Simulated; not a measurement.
# FeO (zincblende): the equilibrium volume, part 3 of 3

Aim: the volume at which the pressure of FeO (zincblende) vanishes. The cell was built by placing the elements on the sites of a structure type; the runs don't test whether it is the stable form.

DFT PBE+U (U_eff = 4 eV on Fe 3d), scalar-relativistic, plane waves, PAW.

## Step 5: Stepping to 13.368 Å³/atom

Input file input.yaml:

```yaml
crystal:
  lattice:
    - [0.0, 2.3733177188, 2.3733177188]
    - [2.3733177188, 0.0, 2.3733177188]
    - [2.3733177188, 2.3733177188, 0.0]
  atoms:
    - { symbol: Fe, position: [0.0, 0.0, 0.0], spin: 3.69 }
    - { symbol: O, position: [0.25, 0.25, 0.25] }
basis:
  ecutwfc: 420
  ecutrho_ratio: 4
kpoints:
  mp_grid: { grid: [10, 10, 10] }
hamiltonian:
  xc: pbe
  hubbard:
    sites:
      - { species: Fe, l: d, u_eff: 4.0, starting_ns: start.occupation_matrices }
    ns_hold: { iters: 6 }
scf:
  occupations: { method: gaussian, width: 0.05 }
  lower_state_search: "off"
output:
  forces: true
  stress: true
  eigenvalues: true
  populations: true
  hubbard: { sites: [{ species: Fe, l: d }] }
magnetization:
  spin_polarized: true
```

The open shells start from the occupation matrices of the run at the neighbouring geometry (file start.occupation_matrices).

Launch:

```
dft run input.yaml --threads 2 --pin off --max-ram 2662MiB --backend cpu --events-out ev --progress --plain --runs-dir out
```

The program printed:

```text
Warning: crystal.symmetry: narrowed to the stabiliser of the occupation matrices — unitary ops 24 → 4; lowered by the specified shell (site 0, l: d); largest admitted image defect 4.4e-16, smallest excluded 6.1e-5 — at a rounding scale rather than a splitting's, so precision (not physics) most likely lowered the group: (i) a fixed point transcribed at too few decimals — re-emit the block at full precision (to 7 decimals or more, rounded to nearest) from a symmetrised source (a converged report's `n_mat` / `n_mat_spinor`) (of a frozen-density pass: in the run whose state it reads); (ii) an ideal-frame block (an integer orbital projector, an idealised texture) on a cell whose axes stand turned off the Cartesian frame, by the skew part of `crystal.lattice` components quoted to fewer than ~8 significant digits (a pasted vc-relax cell, a converted CIF) or by a rigid turn of the whole cell — no re-emission of the block helps: idealise the lattice (type its vectors, and each `position_ang` with them, on the ideal axes at full precision, or, with the positions in fractional coordinates, give it by lengths and angles where the standard orientation, in which the cell is then laid, is the block's frame; more digits alone cure only the first) (of a frozen-density pass: in the run whose state it reads); (iii) or the lowering is deliberate and this small, and then it is physics — the group the occupation matrices admit
Warning: RAYON_NUM_THREADS=2 ignored (pool sized by the plan → 2); use --threads N
Fe: projections on atomic orbitals take those of the free atom [Ne] 3s2 3p6 3d6 4s2, of charge +0.00 (hamiltonian.pseudopotentials.projection_atoms); the dataset's partial waves leave at most 1.1e-6 of an orbital's norm unspanned inside its sphere
O: projections on atomic orbitals take those of the free atom [He] 2s2 2p4, of charge +0.00 (hamiltonian.pseudopotentials.projection_atoms); the dataset's partial waves leave at most 1.9e-8 of an orbital's norm unspanned inside its sphere
hamiltonian.hubbard.sites[].starting_ns: atoms 0 take their starting occupation matrices from start.occupation_matrices, whose run converged (SHA-256 )
Engine: dft, aarch64-unknown-linux-gnu
Pseudopotentials: kind: paw
Pseudopotential: Fe, paw, valence charge 16, recommended cutoff 420 eV (normal), Fe.paw
Pseudopotential: O, paw, valence charge 6, recommended cutoff 420 eV (normal), O.paw
Functional definition: PBE
  parameter kappa = 0.804
  parameter beta = 0.06672455060314922
  exchange = pbe_x(kappa = kappa, mu = beta*pi^2/3)
  correlation = pbe_c(beta = beta)
Crystal: 2 atoms, lattice volume = 26.736 Å³
Basis set: ecut = 420 eV, 531 PW (Γ), exchange–correlation on 48×48×48 points (8 copies of the dense FFT grid, shifted against one another)
Bands: 17, of which v1, the nominal top of the filled ones, is band 11 counted from 1 (10 counted from 0)
Symmetry: 4 space group operations
k-points: 171 of 1000 (time reversal used)
Non-local potential: Fe, projectors of the file, l = 0: 3, l = 1: 2, l = 2: 3, l = 3: 1
Non-local potential: O, projectors of the file, l = 0: 2, l = 1: 2, l = 2: 1
PAW form: soft (Blöchl's): semilocal exchange-correlation on the pseudo side does not see the compensation charge
PAW one-centre angular grid: Fe, 590 points (default); XC on 64 Gauss nodes
PAW one-centre angular grid: O, 110 points (default); XC on 64 Gauss nodes
Initial density: superposition of atomic densities (chi_scale 0.1, normalization cell, long waves kept (reshape's long-wave potential 0.00 eV rms))
Starting moments: Σ|m| = 3.69 μB on 1 of 2 sites
Initial wavefunctions: pseudopotential atomic-orbital guess
Functional: x = pbe(κ = 0.804, μ = 0.2195149727645171), c = pbe(β = 0.06672455060314922)
SCF iter   1: F=—  HF=-5046.607178 eV  |F-HF|=—  |Δ(HF+E_count)|=         —  Δρ=1.08e-1 (↑7.98e-2 ↓1.08e-1)  dr2=5.11e0  dr2_m=5.37e-1  M=4.000 μB ∫|m|=4.000 μB  β_m=1.00  ethr=3.10e-3  ⟨swp⟩=5.7  Hψ=25409  notcnv=0
preconditioner: auto → none  [insulator: Δε(μ)=0.297 eV  Ē_g=13.355 eV  σ=0.050 eV  W_gap=1.00  n_scr=8 (ndim 8)  ℏωp=26.9 eV  f_vac=0.000  D(μ)=0.00/eV (n_scr^D=0)  ε∞_Penn≈5.0]
SCF iter   2: F=—  HF=-5045.762920 eV  |F-HF|=—  |Δ(HF+E_count)|=   8.44e-1  Δρ=4.65e-2 (↑3.52e-2 ↓4.65e-2)  dr2=8.18e-1  dr2_m=7.79e-2  M=4.000 μB ∫|m|=4.000 μB  β_m=1.00  ethr=3.10e-3  ⟨swp⟩=3.0  Hψ=15286  notcnv=0  defer=485
SCF iter   3: F=—  HF=-5045.764846 eV  |F-HF|=—  |Δ(HF+E_count)|=   1.93e-3  Δρ=2.43e-2 (↑2.43e-2 ↓2.08e-2)  dr2=1.61e-1  dr2_m=1.21e-3  M=4.000 μB ∫|m|=4.000 μB  β_m=1.00  ethr=3.10e-3  ⟨swp⟩=2.0  Hψ=10136  notcnv=0  defer=523
SCF iter   4: F=—  HF=-5045.847761 eV  |F-HF|=—  |Δ(HF+E_count)|=   8.29e-2  Δρ=1.19e-2 (↑1.19e-2 ↓9.44e-3)  dr2=3.21e-2  dr2_m=5.27e-4  M=4.000 μB ∫|m|=4.000 μB  β_m=1.00  ethr=7.30e-4  ⟨swp⟩=2.3  Hψ=8194  notcnv=0  defer=523
SCF iter   5: F=—  HF=-5045.902926 eV  |F-HF|=—  |Δ(HF+E_count)|=   5.52e-2  Δρ=2.32e-3 (↑1.68e-3 ↓2.32e-3)  dr2=2.98e-3  dr2_m=9.06e-5  M=4.000 μB ∫|m|=4.000 μB  β_m=1.00  ethr=1.46e-4  ⟨swp⟩=2.7  Hψ=10298  notcnv=0  defer=523
SCF iter   6: F=—  HF=-5045.926082 eV  |F-HF|=—  |Δ(HF+E_count)|=   2.32e-2  Δρ=8.57e-4 (↑8.57e-4 ↓6.93e-4)  dr2=2.91e-4  dr2_m=5.33e-6  M=4.000 μB ∫|m|=4.000 μB  β_m=0.30  ethr=1.35e-5  ⟨swp⟩=2.0  Hψ=10486  notcnv=0  defer=519
Mixer restart at iter 6: flushing history
spin-set hold released at iteration 6 (site moments contracting): the magnetisation degrees of freedom join the quasi-Newton model from the next iteration; the mixer history was flushed
SCF iter   7: F=—  HF=-5045.937787 eV  |F-HF|=—  |Δ(HF+E_count)|=   1.17e-2  Δρ=6.31e-4 (↑6.31e-4 ↓4.39e-4)  dr2=9.13e-5  dr2_m=8.58e-6  M=4.000 μB ∫|m|=4.000 μB  β_m=0.30  ethr=1.32e-6  ⟨swp⟩=2.0  Hψ=9084  notcnv=0  defer=519
Mixer restart at iter 7: flushing history
SCF iter   8: F=—  HF=-5045.949499 eV  |F-HF|=—  |Δ(HF+E_count)|=         —  Δρ=3.05e-4 (↑3.05e-4 ↓2.52e-4)  dr2=1.69e-5  dr2_m=1.28e-5  M=4.000 μB ∫|m|=4.000 μB  β_m=0.30  ethr=4.15e-7  ⟨swp⟩=2.0  Hψ=9917  notcnv=0  defer=519
SCF iter   9: F=—  HF=-5045.949505 eV  |F-HF|=—  |Δ(HF+E_count)|=   6.28e-6  Δρ=1.88e-4 (↑1.66e-4 ↓1.88e-4)  dr2=2.11e-6  dr2_m=6.56e-6  M=4.000 μB ∫|m|=4.000 μB  β_m=0.41  ethr=7.68e-8  ⟨swp⟩=2.2  Hψ=7342  notcnv=0  defer=519
SCF iter  10: F=—  HF=-5045.949513 eV  |F-HF|=—  |Δ(HF+E_count)|=   7.91e-6  Δρ=1.16e-4 (↑1.16e-4 ↓1.03e-4)  dr2=2.21e-6  dr2_m=2.19e-6  M=4.000 μB ∫|m|=4.000 μB  β_m=0.52  ethr=9.60e-9  ⟨swp⟩=2.1  Hψ=8818  notcnv=0  defer=519
iter 11 met the thresholds in force, and the SCF goes on: an eigenvalue changes by 0.71 meV, over its tolerance of 0.50 meV (output.eigenvalues, Limitations)
SCF iter  11: F=-5045.949517 eV  HF=-5045.949517 eV  |F-HF|=2.03e-9  |Δ(HF+E_count)|=   3.37e-6  Δρ=1.21e-5 (↑1.21e-5 ↓6.31e-6)  dr2=2.84e-8  dr2_m=1.38e-8  M=4.000 μB ∫|m|=4.000 μB  β_m=0.55  ethr=4.55e-10  ⟨swp⟩=5.7  Hψ=28142  notcnv=0
SCF iter  12: F=-5045.949517 eV  HF=-5045.949517 eV  |F-HF|=2.25e-9  |Δ(HF+E_count)|=   7.10e-9  Δρ=5.45e-6 (↑3.15e-6 ↓5.45e-6)  dr2=2.90e-9  dr2_m=3.25e-9  M=4.000 μB ∫|m|=4.000 μB  ethr=1.29e-10  ⟨swp⟩=2.1  Hψ=16874  notcnv=0
SCF 1 converged in 12 iterations: F = -5045.949517 eV  dr2 = 2.90e-9
SCF converged after 12 iterations
an eigenvalue changed by more than its tolerance at an iteration that met the thresholds in force, so the SCF went on 1 time: the last check found none over its tolerance
Magnetization: 4.0000 μB (13.0000 up, 9.0000 down)
Absolute magnetization: 4.0000 μB (∫|ρ↑−ρ↓|, with the PAW one-centre terms)
Spin contamination: 0.0069 ħ² per cell (⟨S²⟩ above its minimum at these occupations)
Per-site moments (μB) at R_I (Å): [(3.3586229277559907, 0.8478332922396697), (0.1451615100911812, 0.8478332922396697)]
Free energy (F): -5045.949517 eV
Harris-Foulkes:  -5045.949517 eV  (|F-HF|=2.25e-9)
Internal energy: -5045.949506 eV  (E = F + TS)
E sigma→0 (E₀):  -5045.949511 eV
Entropy (-TS):   -0.000011 eV (-0.005 meV/atom)
Fermi energy:    9.010421 eV
--- Per-component energies (eV) ---
  E_band       = -370.956633
  E_kinetic    = 512.678861
  E_local      = -3146.028700  (includes V_loc(G=0)·N_el)
  E_nonlocal   = 280.348938
  E_hartree    = 1287.525050
  E_xc         = -186.908855
  E_vxc        = -239.485377  (∫ρ·V_xc dr)
  E_hubbard    = 0.593627  (on-site DFT+U / exact-exchange correction)
  E_vhub       = -11.300443  (the Hubbard potential's part of the band-sum identity)
  E_paw        = -1529.916401  (= ΣΔE_a)
  E_vpaw       = -342.222151  (= ΣTr[D̂ρ^β])
  E_aug_tail   = 0.003007  (compensation charges beyond the density's cutoff)
  E_ewald      = -2264.245031
  E_smearing   = -0.000011  (= −TS)
  E_closure    = -0.000000  (closes the sum)
  Σ components = -5045.949517   (vs F -5045.949517, Δ=0.00e0)
--- Specified on-site occupations, and those of the state reported ---
  electrons in the specified blocks: 6.2442 specified, 6.2438 found
  site 0 (l=d) ↓: largest change of an orbital's occupation 0.0002; electrons 1.2680 specified, 1.2675 found; spectral distance 0.0003
  site 0 (l=d) ↑: largest change of an orbital's occupation 0.0000; electrons 4.9762 specified, 4.9763 found; spectral distance 0.0001
--- Forces (eV/Å), atoms counted from 1 ---
  atom   1  Fe     0.00000000     0.00000000     0.00000000
  atom   2  O      0.00000000     0.00000000     0.00000000
  max |Σ_I F_I| component: 0.00e0 eV/Å
--- Stress (GPa, compression-positive) ---
       -1.009350       0.000000       0.000000
        0.000000       2.017630       0.000000
        0.000000       0.000000      -1.009105
  P = ⅓ Tr σ = -0.0003 GPa (-0.003 kbar)
--- Band table (eV; the first three rows and the last of 342) ---
  k-point 0 ↑: bands = ["-79.7738", "-46.9254", "-45.2495", "-45.2494", "-9.3272", "2.5689", "2.5690", "2.9769", "4.0348", "5.8558", "8.8157", "8.8157", "8.9178", "9.0639", "21.7690", "22.4142", "22.4143"]
  k-point 1 ↑: bands = ["-79.7737", "-46.9261", "-45.2507", "-45.2497", "-9.2866", "2.5545", "2.6153", "2.9856", "4.0328", "5.8275", "8.1919", "8.7614", "8.9242", "9.7098", "21.1825", "22.1359", "22.4655"]
  k-point 2 ↑: bands = ["-79.7734", "-46.9278", "-45.2538", "-45.2504", "-9.1808", "2.5467", "2.7370", "3.0274", "4.0565", "5.7657", "7.3881", "8.6090", "8.7208", "10.7662", "19.4754", "22.1210", "22.4573"]
  k-point 170 ↓: bands = ["-75.5657", "-42.1060", "-41.5249", "-41.5111", "-8.3501", "3.6577", "5.8055", "5.8605", "8.5990", "10.7348", "12.1984", "12.5601", "13.5322", "15.7102", "19.1311", "20.4985", "23.0970"]
Occupation matrices written to <dir>
--- Löwdin populations: 2 sites ---
  site symbol       q [e]    m [muB]
     0     Fe     14.7773     3.7108
     1      O      7.0783     0.2464
  spilling = 0.006567 (of n_electrons = 22.000000)
--- Occupation matrices: 1 shell (run DFT+U table (all-electron-ortho-atomic); ε = 1.20e-3) ---
  Fe0 d_3D: site group Td (-43m)
  Fe0 d_3D up     Tr n = 4.9763  λ = 0.992 0.994 0.994 0.998 0.999  [xz 1.00 (T2 1.00) T2(1.00) | 2× yz 0.50 (T2 1.00) T2(1.00) | 2× z2 0.50 (E 1.00) E(1.00)]
  Fe0 d_3D dn     Tr n = 1.2675  λ = 0.035 0.069 0.089 0.089 0.986  [x2-y2 0.75 (E 1.00) E(1.00) | xz 1.00 (T2 1.00) T2(1.00) | 2× yz 0.50 (T2 1.00) T2(1.00) | z2 0.75 (E 1.00) E(1.00)]
  specified occupation → Fe0 d_3D up: matrix, ‖Δ‖_F = 0.0001, Tr Δ = -0.0001, displaced = 0.0001, d_λ = 0.0001; orbital distance = 0.0000
  specified occupation → Fe0 d_3D dn: matrix, ‖Δ‖_F = 0.0003, Tr Δ = +0.0005, displaced = 0.0003, d_λ = 0.0003; orbital distance = 0.0000
  Tr n, λ and their labels are of the run-group-symmetrised matrices; stabiliser: 8 of 48 elements of G0×{1,Θ} (closed), max defect 8.0e-5 at τ = 2.6e-4
```

Run time: 14 s. Hardware: 2 threads of Arm Neoverse V1, shared host; peak memory 0.42 GiB.

This gives: volume 13.368 Å³/atom, pressure 0.00 GPa, gap on the mesh 0.14 eV, spin moments in the atoms' spheres Fe 3.36; O 0.15 μB.

## Step 6: Pressure against volume so far

```csv
step,level,mesh,relaxed,volume (Å³/atom),pressure (GPa)
2,PBE+U,5×5×5,nothing,13.248,1.07
3,PBE+U,10×10×10,nothing,13.248,1.09
4,PBE+U,10×10×10,nothing,13.345,0.21
5,PBE+U,10×10×10,nothing,13.368,0.00
```

The cell before and after:

| cell as typed | before | after | change |
| --- | --- | --- | --- |
| a (Å) | 3.346 | 3.356 | +0.3 % |
| b (Å) | 3.346 | 3.356 | +0.3 % |
| c (Å) | 3.346 | 3.356 | +0.3 % |
| volume (Å³/atom) | 13.248 | 13.368 | +0.9 % |
| shortest distance (Å) | 2.049 | 2.055 | +0.3 % |
| space group | F-43m | F-43m | same |

## Step 7: Results

This closing draws on all 3 parts. Changes of volume or cell count from the first structure of part 1.

| quantity | value |
| --- | --- |
| volume | 13.368 Å³/atom |
| pressure | 0.00 GPa |
| conventional cell | a = 4.747 Å, b = 4.747 Å, c = 4.747 Å, α = 90.00°, β = 90.00°, γ = 90.00° |
| gap on the mesh | 0.14 eV |
| spin moments in spheres | Fe 3.36; O 0.15 μB |

**Reading.** Over the 4 runs shown the cell moved from 13.25 to 13.37 Å³/atom, a change of +0.9 %, where the pressure is zero within 0.01 GPa. A non-hydrostatic stress of up to 2.0 GPa is left, since the cell's shape wasn't relaxed in this state. 
